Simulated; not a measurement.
# TaAl2N3: from a guess to a relaxed structure, part 3 of 3

Where does this trial cell of TaAl2N3 go when cell and atoms are let free?

DFT PBE, scalar-relativistic, plane waves, PAW.

## (5) Spin check on a coarse mesh

input.yaml

```yaml
crystal:
  lattice:
    - [2.8867634143, 0.0, 0.0]
    - [-1.4433817072, 2.5000104515, 0.0]
    - [0.0, 0.0, 15.6402300133]
  atoms:
    - { symbol: Ta, position: [0.0, 0.0, 0.5], spin: 1.0 }
    - { symbol: Ta, position: [0.0, 0.0, 0.0], spin: 1.0 }
    - { symbol: Al, position: [0.0, 0.0, 0.8282161928] }
    - { symbol: Al, position: [0.0, 0.0, 0.1717838072] }
    - { symbol: Al, position: [0.0, 0.0, 0.3282161928] }
    - { symbol: Al, position: [0.0, 0.0, 0.6717838072] }
    - { symbol: "N", position: [0.3333333333, 0.6666666667, 0.9028341421] }
    - { symbol: "N", position: [0.3333333333, 0.6666666667, 0.25] }
    - { symbol: "N", position: [0.3333333333, 0.6666666667, 0.5971658579] }
    - { symbol: "N", position: [0.6666666667, 0.3333333333, 0.0971658579] }
    - { symbol: "N", position: [0.6666666667, 0.3333333333, 0.4028341421] }
    - { symbol: "N", position: [0.6666666667, 0.3333333333, 0.75] }
basis:
  ecutwfc: 420
kpoints:
  mp_grid: { grid: [6, 6, 1] }
hamiltonian:
  xc: pbe
scf:
  occupations: { method: gaussian, width: 0.1 }
  lower_state_search: "off"
output:
  forces: true
  stress: true
  eigenvalues: true
  populations: true
magnetization:
  spin_polarized: true
```

The run is started by

```
dft run input.yaml --threads 1 --pin off --max-ram 2560MiB --backend cpu --events-out ev --progress --plain --runs-dir out
```

The program printed, cut to the lines that bear on the results:

```text
[...]
SCF converged after 15 iterations
Magnetization: -0.0000 μB (34.0000 up, 34.0000 down)
Absolute magnetization: 0.0000 μB (∫|ρ↑−ρ↓|, with the PAW one-centre terms)
Spin contamination: 0.0000 ħ² per cell (⟨S²⟩ above its minimum at these occupations)
[...]
Free energy (F): -24330.070933 eV
[...]
E sigma→0 (E₀):  -24330.065766 eV
Entropy (-TS):   -0.010334 eV (-0.861 meV/atom)
Fermi energy:    14.909416 eV
[...]
  site symbol       q [e]    m [muB]
     0     Ta     12.1820     0.0000
     1     Ta     12.1820     0.0000
     2     Al      1.9946     0.0000
     3     Al      1.9946     0.0000
     4     Al      1.9946     0.0000
     5     Al      1.9946     0.0000
     6      N      5.8177    -0.0000
     7      N      5.9645    -0.0000
     8      N      5.8177    -0.0000
     9      N      5.8177    -0.0000
    10      N      5.8177    -0.0000
    11      N      5.9645    -0.0000
  spilling = 0.006736 (of n_electrons = 68.000000)
```

It took 9.6 s on 1 thread of Arm Neoverse V2, shared host; peak memory 0.41 GiB.

By site:

```
atom  Löwdin electrons
 Ta1             12.18
 Ta2             12.18
 Al3              1.99
 Al4              1.99
 Al5              1.99
 Al6              1.99
  N7              5.82
  N8              5.96
  N9              5.82
 N10              5.82
 N11              5.82
 N12              5.96
```

The Löwdin counts miss 0.46 of the 68 electrons, which the atomic orbitals do not span, so they are no charges.

The same cell is solved with trial moments on Ta. The largest site moment that stays is 0.00 μB and the cell's total 0.00 μB. The workflow keeps spin only above 0.25 μB on a site, so the next run goes without spin.

## (6) Full relaxation

The end of the coarse run is made exact in the group found at a tolerance of 0.06 Å and reduced to its primitive cell.

input.yaml, as its differences from that of step 5:

```diff
@@ -6,4 +6,4 @@
   atoms:
-    - { symbol: Ta, position: [0.0, 0.0, 0.5], spin: 1.0 }
-    - { symbol: Ta, position: [0.0, 0.0, 0.0], spin: 1.0 }
+    - { symbol: Ta, position: [0.0, 0.0, 0.5] }
+    - { symbol: Ta, position: [0.0, 0.0, 0.0] }
     - { symbol: Al, position: [0.0, 0.0, 0.8282161928] }
@@ -21,3 +21,3 @@
 kpoints:
-  mp_grid: { grid: [6, 6, 1] }
+  mp_grid: { grid: [12, 12, 4] }
 hamiltonian:
@@ -26,3 +26,2 @@
   occupations: { method: gaussian, width: 0.1 }
-  lower_state_search: "off"
 output:
@@ -31,4 +30,6 @@
   eigenvalues: true
-  populations: true
-magnetization:
-  spin_polarized: true
+relax:
+  adjacent_minimum: "off"
+  f_tol: 0.01
+  max_steps: 80
+  cell: { stress_tol: 0.05 }
```

The run is started by

```
dft run input.yaml --threads 1 --pin off --max-ram 2560MiB --backend cpu --events-out ev --progress --plain --runs-dir out
```

The program printed:

```text
Warning: RAYON_NUM_THREADS=1 ignored (pool sized by the plan → 1); use --threads N
Engine: dft, aarch64-unknown-linux-gnu
Pseudopotentials: kind: paw
Pseudopotential: Ta, paw, valence charge 13, recommended cutoff 420 eV (normal), Ta.paw
Pseudopotential: Al, paw, valence charge 3, recommended cutoff 420 eV (normal), Al.paw
Pseudopotential: N, paw, valence charge 5, recommended cutoff 420 eV (normal), N.paw
Functional definition: PBE
  parameter kappa = 0.804
  parameter beta = 0.06672455060314922
  exchange = pbe_x(kappa = kappa, mu = beta*pi^2/3)
  correlation = pbe_c(beta = beta)
Crystal: 12 atoms, lattice volume = 112.875 Å³
Basis set: ecut = 420 eV, 2213 PW (Γ), exchange–correlation on 40×40×216 points (8 copies of the dense FFT grid, shifted against one another)
Bands: 46, of which v1, the nominal top of the filled ones, is band 34 counted from 1 (33 counted from 0)
Symmetry: 24 space group operations
Space group: P63/mmc (ITA 194), of the structure as read, at distance tolerance 4.8e-5 Å
k-points: 57 of 576
Non-local potential: Ta, projectors of the file, l = 0: 3, l = 1: 2, l = 2: 2, l = 3: 1
Non-local potential: Al, projectors of the file, l = 0: 2, l = 1: 2, l = 2: 1
Non-local potential: N, projectors of the file, l = 0: 2, l = 1: 2, l = 2: 1
PAW form: soft (Blöchl's): semilocal exchange-correlation on the pseudo side does not see the compensation charge
PAW one-centre angular grid: Ta, 590 points (default); XC on 64 Gauss nodes
PAW one-centre angular grid: Al, 110 points (default); XC on 64 Gauss nodes
PAW one-centre angular grid: N, 110 points (default); XC on 64 Gauss nodes
Initial density: superposition of atomic densities (neutral atoms: chi_scale 0, normalization atom), corrected by the library's trained network
Initial wavefunctions: pseudopotential atomic-orbital guess
Functional: x = pbe(κ = 0.804, μ = 0.2195149727645171), c = pbe(β = 0.06672455060314922)
SCF iter   1: F=—  HF=-24330.056409 eV  |F-HF|=—  |Δ(HF+E_count)|=         —  Δρ=7.11e-3  dr2=7.58e-2  ethr=1.77e-3  ⟨swp⟩=7.3  Hψ=12327  notcnv=0  defer=81
preconditioner: auto → Kerker (q_TF=auto, 2.507 Å⁻¹)  [metal: Δε(μ)=0.044 eV  Ē_g=11.671 eV  σ=0.100 eV  W_gap=0.25  n_scr=12 (ndim 8)  ℏωp=25.2 eV  f_vac=0.000  D(μ)=1.68/eV (n_scr^D=8)]
SCF iter   2: F=—  HF=-24330.041725 eV  |F-HF|=—  |Δ(HF+E_count)|=   1.47e-2  Δρ=4.25e-3  dr2=2.61e-2  ethr=1.11e-4  ⟨swp⟩=1.0  Hψ=3083  notcnv=0  defer=103
SCF iter   3: F=—  HF=-24330.035100 eV  |F-HF|=—  |Δ(HF+E_count)|=   6.62e-3  Δρ=1.15e-3  dr2=2.12e-3  ethr=3.84e-5  ⟨swp⟩=2.8  Hψ=4012  notcnv=0  defer=103
SCF iter   4: F=—  HF=-24330.034740 eV  |F-HF|=—  |Δ(HF+E_count)|=   3.60e-4  Δρ=3.80e-4  dr2=1.25e-4  ethr=3.11e-6  ⟨swp⟩=2.3  Hψ=3447  notcnv=0  defer=103
SCF iter   5: F=—  HF=-24330.034736 eV  |F-HF|=—  |Δ(HF+E_count)|=   4.56e-6  Δρ=8.07e-5  dr2=1.05e-5  ethr=1.85e-7  ⟨swp⟩=2.3  Hψ=3832  notcnv=0  defer=103
SCF iter   6: F=—  HF=-24330.034679 eV  |F-HF|=—  |Δ(HF+E_count)|=   5.62e-5  Δρ=3.12e-5  dr2=1.94e-6  ethr=1.54e-8  ⟨swp⟩=2.0  Hψ=3568  notcnv=0  defer=103
SCF iter   7: F=—  HF=-24330.034679 eV  |F-HF|=—  |Δ(HF+E_count)|=   2.23e-7  Δρ=1.01e-5  dr2=2.43e-7  ethr=2.85e-9  ⟨swp⟩=2.0  Hψ=3604  notcnv=0  defer=103
SCF iter   8: F=-24330.034679 eV  HF=-24330.034679 eV  |F-HF|=8.14e-8  |Δ(HF+E_count)|=   5.19e-8  Δρ=3.19e-6  dr2=8.86e-8  ethr=1.47e-10  ⟨swp⟩=11.3  Hψ=11551  notcnv=0
SCF 1 converged in 8 iterations: F = -24330.034679 eV  dr2 = 8.86e-8
relax step   1: F+E_penalty+E_count = -24330.03467911 eV  Δ(F+E_penalty+E_count) = +0.000e0 eV  max|allowed force component| = 4.086e-2 eV/Å  Δτ_max = 0.0000 Å  P = +0.079 GPa  Ω = 112.875 Å³  (8 SCF iters, dr2 threshold 1.00e-7 eV, accepted)
Crystal: 12 atoms, lattice volume = 112.865 Å³
Basis set: ecut = 420 eV, 2225 PW (Γ), exchange–correlation on 40×40×216 points (8 copies of the dense FFT grid, shifted against one another)
Initial density: handed on by an earlier stage of this run
Initial wavefunctions: those handed on with the density
iter 1 solved again at ethr=5.03e-7 eV; its pass at ethr=3.10e-3 eV (dr2=3.42e-4 eV) is discarded
SCF iter   1: F=—  HF=-24330.035198 eV  |F-HF|=—  |Δ(HF+E_count)|=         —  Δρ=6.92e-4  dr2=4.52e-4  ethr=5.03e-7  ⟨swp⟩=3.0  Hψ=11639  notcnv=0
preconditioner: auto → Kerker (q_TF=auto, 2.507 Å⁻¹)  [metal: Δε(μ)=0.047 eV  Ē_g=11.615 eV  σ=0.100 eV  W_gap=0.26  n_scr=12 (ndim 8)  ℏωp=25.2 eV  f_vac=0.000  D(μ)=1.73/eV (n_scr^D=8)]
SCF iter   2: F=—  HF=-24330.035064 eV  |F-HF|=—  |Δ(HF+E_count)|=   1.33e-4  Δρ=3.81e-4  dr2=1.53e-4  ethr=5.03e-7  ⟨swp⟩=1.0  Hψ=2622  notcnv=0
SCF iter   3: F=—  HF=-24330.035017 eV  |F-HF|=—  |Δ(HF+E_count)|=   4.69e-5  Δρ=7.89e-5  dr2=9.13e-6  ethr=2.25e-7  ⟨swp⟩=2.8  Hψ=4455  notcnv=0
SCF iter   4: F=—  HF=-24330.035016 eV  |F-HF|=—  |Δ(HF+E_count)|=   1.61e-6  Δρ=2.62e-5  dr2=1.55e-6  ethr=1.34e-8  ⟨swp⟩=2.4  Hψ=3746  notcnv=0
SCF iter   5: F=-24330.035015 eV  HF=-24330.035015 eV  |F-HF|=4.61e-7  |Δ(HF+E_count)|=   1.69e-7  Δρ=1.00e-5  dr2=4.97e-7  ethr=1.76e-9  ⟨swp⟩=7.2  Hψ=10762  notcnv=0
SCF 2 converged in 5 iterations: F = -24330.035015 eV  dr2 = 4.97e-7
relax step   2: F+E_penalty+E_count = -24330.03501504 eV  Δ(F+E_penalty+E_count) = -3.359e-4 eV  max|allowed force component| = 7.776e-3 eV/Å  Δτ_max = 0.0021 Å  P = -0.077 GPa  Ω = 112.865 Å³  energy of the carried Pulay correction = +2.972e-5 eV  (5 SCF iters, dr2 threshold 1.20e-6 eV, accepted)
Crystal: 12 atoms, lattice volume = 112.878 Å³
iter 1 solved again at ethr=9.43e-8 eV; its pass at ethr=3.10e-3 eV (dr2=6.41e-5 eV) is discarded
SCF iter   1: F=—  HF=-24330.035712 eV  |F-HF|=—  |Δ(HF+E_count)|=         —  Δρ=3.07e-4  dr2=8.88e-5  ethr=9.43e-8  ⟨swp⟩=3.0  Hψ=11015  notcnv=0
preconditioner: auto → Kerker (q_TF=auto, 2.507 Å⁻¹)  [metal: Δε(μ)=0.046 eV  Ē_g=11.618 eV  σ=0.100 eV  W_gap=0.26  n_scr=12 (ndim 8)  ℏωp=25.2 eV  f_vac=0.000  D(μ)=1.73/eV (n_scr^D=8)]
SCF iter   2: F=—  HF=-24330.035648 eV  |F-HF|=—  |Δ(HF+E_count)|=   6.43e-5  Δρ=1.69e-4  dr2=3.03e-5  ethr=9.43e-8  ⟨swp⟩=1.0  Hψ=2643  notcnv=0
SCF iter   3: F=—  HF=-24330.035638 eV  |F-HF|=—  |Δ(HF+E_count)|=   9.36e-6  Δρ=3.24e-5  dr2=1.38e-6  ethr=4.45e-8  ⟨swp⟩=2.6  Hψ=4449  notcnv=0
SCF iter   4: F=-24330.035638 eV  HF=-24330.035638 eV  |F-HF|=8.99e-8  |Δ(HF+E_count)|=   2.89e-7  Δρ=1.09e-5  dr2=1.52e-7  ethr=1.76e-9  ⟨swp⟩=7.6  Hψ=11451  notcnv=0
SCF 3 converged in 4 iterations: F = -24330.035638 eV  dr2 = 1.52e-7
relax step   3: F+E_penalty+E_count = -24330.03563801 eV  Δ(F+E_penalty+E_count) = -6.230e-4 eV  max|allowed force component| = 6.296e-3 eV/Å  Δτ_max = 0.0007 Å  P = -0.033 GPa  Ω = 112.878 Å³  energy of the carried Pulay correction = -9.182e-6 eV  (4 SCF iters, dr2 threshold 1.20e-6 eV, accepted)
Crystal: 12 atoms, lattice volume = 112.864 Å³
iter 1 solved again at ethr=1.04e-9 eV; its pass at ethr=3.10e-3 eV (dr2=7.07e-7 eV) is discarded
SCF iter   1: F=—  HF=-24330.035731 eV  |F-HF|=—  |Δ(HF+E_count)|=         —  Δρ=2.70e-5  dr2=7.48e-7  ethr=1.04e-9  ⟨swp⟩=2.0  Hψ=10720  notcnv=0
preconditioner: auto → Kerker (q_TF=auto, 2.507 Å⁻¹)  [metal: Δε(μ)=0.046 eV  Ē_g=11.619 eV  σ=0.100 eV  W_gap=0.26  n_scr=12 (ndim 8)  ℏωp=25.2 eV  f_vac=0.000  D(μ)=1.73/eV (n_scr^D=8)]
SCF iter   2: F=—  HF=-24330.035685 eV  |F-HF|=—  |Δ(HF+E_count)|=   4.56e-5  Δρ=1.34e-5  dr2=2.69e-7  ethr=1.04e-9  ⟨swp⟩=2.0  Hψ=4025  notcnv=0
SCF iter   3: F=—  HF=-24330.035685 eV  |F-HF|=—  |Δ(HF+E_count)|=   3.96e-8  Δρ=5.30e-6  dr2=1.00e-7  ethr=3.95e-10  ⟨swp⟩=1.0  Hψ=2622  notcnv=0
SCF iter   4: F=—  HF=-24330.035685 eV  |F-HF|=—  |Δ(HF+E_count)|=   1.84e-8  Δρ=2.38e-6  dr2=2.94e-8  ethr=1.47e-10  ⟨swp⟩=2.5  Hψ=3651  notcnv=0
SCF iter   5: F=-24330.035685 eV  HF=-24330.035685 eV  |F-HF|=6.76e-9  |Δ(HF+E_count)|=   6.03e-9  Δρ=1.51e-6  dr2=7.41e-9  ethr=1.10e-11  ⟨swp⟩=2.5  Hψ=8806  notcnv=0
SCF 4 converged in 5 iterations: F = -24330.035685 eV  dr2 = 7.41e-9
relax step   4: F+E_penalty+E_count = -24330.03568542 eV  Δ(F+E_penalty+E_count) = -4.740e-5 eV  max|allowed force component| = 4.856e-4 eV/Å  Δτ_max = 0.0002 Å  P = -0.002 GPa  Ω = 112.864 Å³  energy of the carried Pulay correction = +3.348e-5 eV  (5 SCF iters, dr2 threshold 7.47e-9 eV, accepted)
Initial wavefunctions: pseudopotential atomic-orbital guess (no wavefunctions were taken with the density)
iter 1 solved again at ethr=8.82e-8 eV; its pass at ethr=3.10e-3 eV (dr2=6.00e-5 eV) is discarded
SCF iter   1: F=—  HF=-24330.035622 eV  |F-HF|=—  |Δ(HF+E_count)|=         —  Δρ=1.12e-5  dr2=2.22e-8  ethr=8.82e-8  ⟨swp⟩=3.1  Hψ=19121  notcnv=0
SCF iter   2: F=—  HF=-24330.035573 eV  |F-HF|=—  |Δ(HF+E_count)|=   4.87e-5  Δρ=5.87e-6  dr2=7.81e-9  ethr=3.27e-11  ⟨swp⟩=3.0  Hψ=5645  notcnv=0
SCF iter   3: F=—  HF=-24330.035573 eV  |F-HF|=—  |Δ(HF+E_count)|=   1.87e-8  Δρ=2.48e-6  dr2=3.09e-9  ethr=1.15e-11  ⟨swp⟩=2.0  Hψ=4092  notcnv=0
SCF iter   4: F=—  HF=-24330.035573 eV  |F-HF|=—  |Δ(HF+E_count)|=   3.72e-9  Δρ=3.68e-7  dr2=7.58e-10  ethr=4.55e-12  ⟨swp⟩=2.8  Hψ=4438  notcnv=0
SCF iter   5: F=—  HF=-24330.035573 eV  |F-HF|=—  |Δ(HF+E_count)|=  1.56e-10  Δρ=2.51e-7  dr2=1.89e-10  ethr=1.12e-12  ⟨swp⟩=1.0  Hψ=2661  notcnv=0
SCF iter   6: F=-24330.035573 eV  HF=-24330.035573 eV  |F-HF|=1.82e-11  |Δ(HF+E_count)|=  4.73e-11  Δρ=9.32e-8  dr2=1.57e-11  ethr=1.00e-12  ⟨swp⟩=6.2  Hψ=9104  notcnv=0
SCF 5 converged in 6 iterations: F = -24330.035573 eV  dr2 = 1.57e-11
relax step   5: F+E_penalty+E_count = -24330.03557304 eV  Δ(F+E_penalty+E_count) = +1.124e-4 eV  max|allowed force component| = 4.827e-4 eV/Å  Δτ_max = 0.0000 Å  P = -0.003 GPa  Ω = 112.864 Å³  stress off target by 7.61e-3 GPa  SCF on the basis re-selected at this cell (its energy is not comparable with the rows above)  (6 SCF iters)
basis re-selected at this cell: Δ(F+E_penalty+E_count) = +1.124e-4 eV, ΔP = -0.001 GPa vs the last step (what re-selecting the basis moved, of the pressure what is left beyond the Pulay correction that the steps carried, after the strain that the cell walked since its last selection, with what the two solves' SCF thresholds leave and, on support functions, any second-order correction that the steps lacked; it is no measure of the basis error at this ecutwfc). This SCF's stress stands 7.61e-3 GPa from its target on what of the cell is left free (relax.cell.stress_tol is 5.00e-2 GPa) and its largest allowed force component is 4.83e-4 eV/Å (relax.f_tol is 1.00e-2 eV/Å): within both
SCF converged after 6 iterations
Free energy (F): -24330.035573 eV
Harris-Foulkes:  -24330.035573 eV  (|F-HF|=1.82e-11)
Internal energy: -24330.026944 eV  (E = F + TS)
E sigma→0 (E₀):  -24330.031258 eV
Entropy (-TS):   -0.008629 eV (-0.719 meV/atom)
Fermi energy:    15.084957 eV
--- Per-component energies (eV) ---
  E_band       = -49.703879
  E_kinetic    = 1642.377049
  E_local      = -3126.904130  (includes V_loc(G=0)·N_el)
  E_nonlocal   = 337.603362
  E_hartree    = 1227.145445
  E_xc         = -969.916049
  E_vxc        = -1000.739079  (∫ρ·V_xc dr)
  E_paw        = -19427.076784  (= ΣΔE_a)
  E_vpaw       = -356.332649  (= ΣTr[D̂ρ^β])
  E_aug_tail   = 0.000788  (compensation charges beyond the density's cutoff)
  E_ewald      = -4013.256625
  E_smearing   = -0.008629  (= −TS)
  E_closure    = -0.000000  (closes the sum)
  Σ components = -24330.035573   (vs F -24330.035573, Δ=0.00e0)
--- Forces (eV/Å), atoms counted from 1 ---
  atom   1  Ta     0.00000000    -0.00000000     0.00000000
  atom   2  Ta    -0.00000000    -0.00000000     0.00000000
  atom   3  Al     0.00000000    -0.00000000     0.00009430
  atom   4  Al    -0.00000000     0.00000000    -0.00009430
  atom   5  Al    -0.00000000     0.00000000     0.00009430
  atom   6  Al     0.00000000    -0.00000000    -0.00009430
  atom   7  N     -0.00000000    -0.00000000    -0.00048269
  atom   8  N     -0.00000000     0.00000000     0.00000000
  atom   9  N      0.00000000    -0.00000000     0.00048269
  atom  10  N     -0.00000000     0.00000000     0.00048269
  atom  11  N     -0.00000000     0.00000000    -0.00048269
  atom  12  N      0.00000000    -0.00000000     0.00000000
  max |Σ_I F_I| component: 2.31e-17 eV/Å
--- Stress (GPa, compression-positive) ---
       -0.007611       0.000000       0.000000
        0.000000      -0.007611       0.000000
        0.000000       0.000000       0.006550
  P = ⅓ Tr σ = -0.0029 GPa (-0.029 kbar)
--- Band table (eV; the first three rows and the last of 57) ---
  k-point 0: bands = ["-53.3834", "-53.3834", "-20.1166", "-20.1165", "-19.4283", "-19.4283", "-19.4283", "-19.4283", "-3.2066", "-2.8788", "-2.4244", "-1.4350", "-1.1802", "-0.3727", "5.6400", "7.0055", "7.2549", "9.8982", "10.2916", "11.4769", "11.4769", "11.5034", "11.5034", "12.7578", "12.9128", "12.9128", "13.1854", "13.1854", "13.3043", "13.3043", "13.4925", "13.5679", "13.5679", "14.5076", "15.9115", "15.9115", "15.9120", "15.9120", "18.5111", "19.2345", "19.2345", "19.2695", "19.2695", "19.3248", "19.5455", "19.8760"]
  k-point 1: bands = ["-53.3834", "-53.3834", "-20.1165", "-20.1165", "-19.4283", "-19.4283", "-19.4283", "-19.4283", "-3.1764", "-2.9626", "-2.2888", "-1.6854", "-0.9396", "-0.4469", "5.7495", "6.5272", "7.8147", "9.2869", "10.9048", "11.4808", "11.4808", "11.4994", "11.4994", "12.3509", "12.9384", "12.9384", "13.1085", "13.1085", "13.3803", "13.3803", "13.5442", "13.5442", "13.7948", "14.4241", "15.9116", "15.9116", "15.9120", "15.9120", "18.5873", "19.1012", "19.2397", "19.2397", "19.2645", "19.2645", "19.6795", "19.8554"]
  k-point 2: bands = ["-53.3834", "-53.3834", "-20.1165", "-20.1165", "-19.4283", "-19.4283", "-19.4283", "-19.4283", "-3.0892", "-3.0892", "-2.0104", "-2.0104", "-0.6513", "-0.6513", "6.0598", "6.0598", "8.5349", "8.5349", "11.4900", "11.4900", "11.4900", "11.4900", "11.6571", "11.6571", "13.0088", "13.0088", "13.0088", "13.0088", "13.4770", "13.4770", "13.4770", "13.4770", "14.1771", "14.1771", "15.9118", "15.9118", "15.9118", "15.9118", "18.8016", "18.8016", "19.2521", "19.2521", "19.2521", "19.2521", "19.7937", "19.7937"]
  k-point 56: bands = ["-53.2765", "-53.2765", "-20.2313", "-20.2313", "-20.2313", "-20.2313", "-19.8517", "-19.8517", "0.1069", "0.1069", "0.1359", "0.1359", "0.4156", "0.4156", "7.0407", "7.0407", "7.7090", "7.7090", "8.1130", "8.1130", "8.1851", "8.1851", "8.4726", "8.4726", "9.6655", "9.6655", "9.6845", "9.6845", "10.9398", "10.9398", "11.1661", "11.1661", "15.7366", "15.7366", "16.1425", "16.1425", "18.3398", "18.3398", "19.4671", "19.4671", "20.4278", "20.4278", "20.4592", "20.4592", "22.4650", "22.4650"]
--- Relaxed structure (4 steps of the walk, 4 accepted, 1 SCFs on fresh bases) ---
  F+E_penalty+E_count = -24330.03557304 eV   max|allowed force component| = 4.827e-4 eV/Å   (the final SCF, on the basis selected at the relaxed cell)
  cell:  # Å, volume = 112.8639 Å³
    - [2.8844653107195395, 2.884447333547401e-11, 0.0]
    - [-1.44223265538475, 2.498020235403673, 0.0]
    - [0.0, 0.0, 15.663676447773422]
  atoms:
    - { symbol: Ta, position: [-1.8341648102453078e-34, 3.4272047594300586e-36, 0.5] }
    - { symbol: Ta, position: [-1.8700813272851601e-34, 3.627821623314195e-36, -5.7767808378539035e-22] }
    - { symbol: Al, position: [-1.5923649831301612e-34, -5.199320386083625e-36, 0.8281162506123871] }
    - { symbol: Al, position: [-1.8660474538183782e-34, 1.2204192571975887e-36, 0.17188374938761297] }
    - { symbol: Al, position: [-2.454111913676145e-34, -5.1993203850885754e-36, 0.32811625061238703] }
    - { symbol: Al, position: [-1.2587855261446188e-34, -5.199320386468803e-36, 0.671883749387613] }
    - { symbol: N, position: [0.3333333333333335, 0.666666666666667, 0.9027309098853293] }
    - { symbol: N, position: [0.3333333333333335, 0.666666666666667, 0.25] }
    - { symbol: N, position: [0.3333333333333335, 0.666666666666667, 0.5972690901146708] }
    - { symbol: N, position: [0.6666666666666667, 0.3333333333333333, 0.09726909011467078] }
    - { symbol: N, position: [0.6666666666666667, 0.3333333333333333, 0.4027309098853293] }
    - { symbol: N, position: [0.6666666666666667, 0.3333333333333333, 0.7500000000000001] }
```

Run time: 92 s. Hardware: 1 thread of Arm Neoverse V2, shared host; peak memory 0.52 GiB.

Relaxation path:

| step | energy from step 1 (eV/cell) | largest force component (eV/Å) | pressure (GPa) | volume (Å³) |
| --- | --- | --- | --- | --- |
| 1 | 0.0000 | 0.0409 | 0.08 | 112.87 |
| 2 | -0.0003 | 0.0078 | -0.08 | 112.87 |
| 3 | -0.0010 | 0.0063 | -0.03 | 112.88 |
| 4 | -0.0010 | 0.0005 | 0.00 | 112.86 |
| 5 | -0.0009 | 0.0005 | 0.00 | 112.86 |

Step 1 is the start. Step 5 repeats the geometry before it on a plane-wave basis chosen anew for that cell, so its energy need not be comparable with the rows above.

|  | before | after | change |
| --- | --- | --- | --- |
| a (Å) | 2.887 | 2.884 | -0.1 % |
| b (Å) | 2.887 | 2.884 | -0.1 % |
| c (Å) | 15.640 | 15.664 | +0.1 % |
| volume (Å³/atom) | 9.41 | 9.41 | 0.0 % |
| shortest distance (Å) | 2.035 | 2.035 | 0.0 % |
| space group (0.01 Å) | P6_3/mmc | P6_3/mmc | same |

Forces and stress were held to the start's 24 operations: a distortion of lower symmetry was not tested.

## (7) Outcome

This closing draws on all 3 parts. Changes of volume or cell count from the first structure of part 1.

```
                                                              quantity                                                                        value
                                symmetry at the end (tolerance 0.05 Å)                                               space group P6_3/mmc (No. 194)
                                                     conventional cell  a = 2.884 Å, b = 2.884 Å, c = 15.664 Å, α = 90.00°, β = 90.00°, γ = 120.00°
                                                                volume                                                                 9.41 Å³/atom
energy over the elements (uncorrected; H, N, O, F and Cl as molecules)                                                                -0.95 eV/atom
                                                       gap on the mesh                                                                 none (metal)
```

What this shows: The space group P6_3/mmc (No. 194) is kept, and the volume per atom shrinks by 28.4 % from the first guess. It lies below the elements, which doesn't yet make it stable: competing phases were not computed in this session. No finished test with a distortion of lower symmetry is shown, so the end may be a saddle point. The runs treat Ta without spin-orbit coupling. Other magnetic orders were not searched.
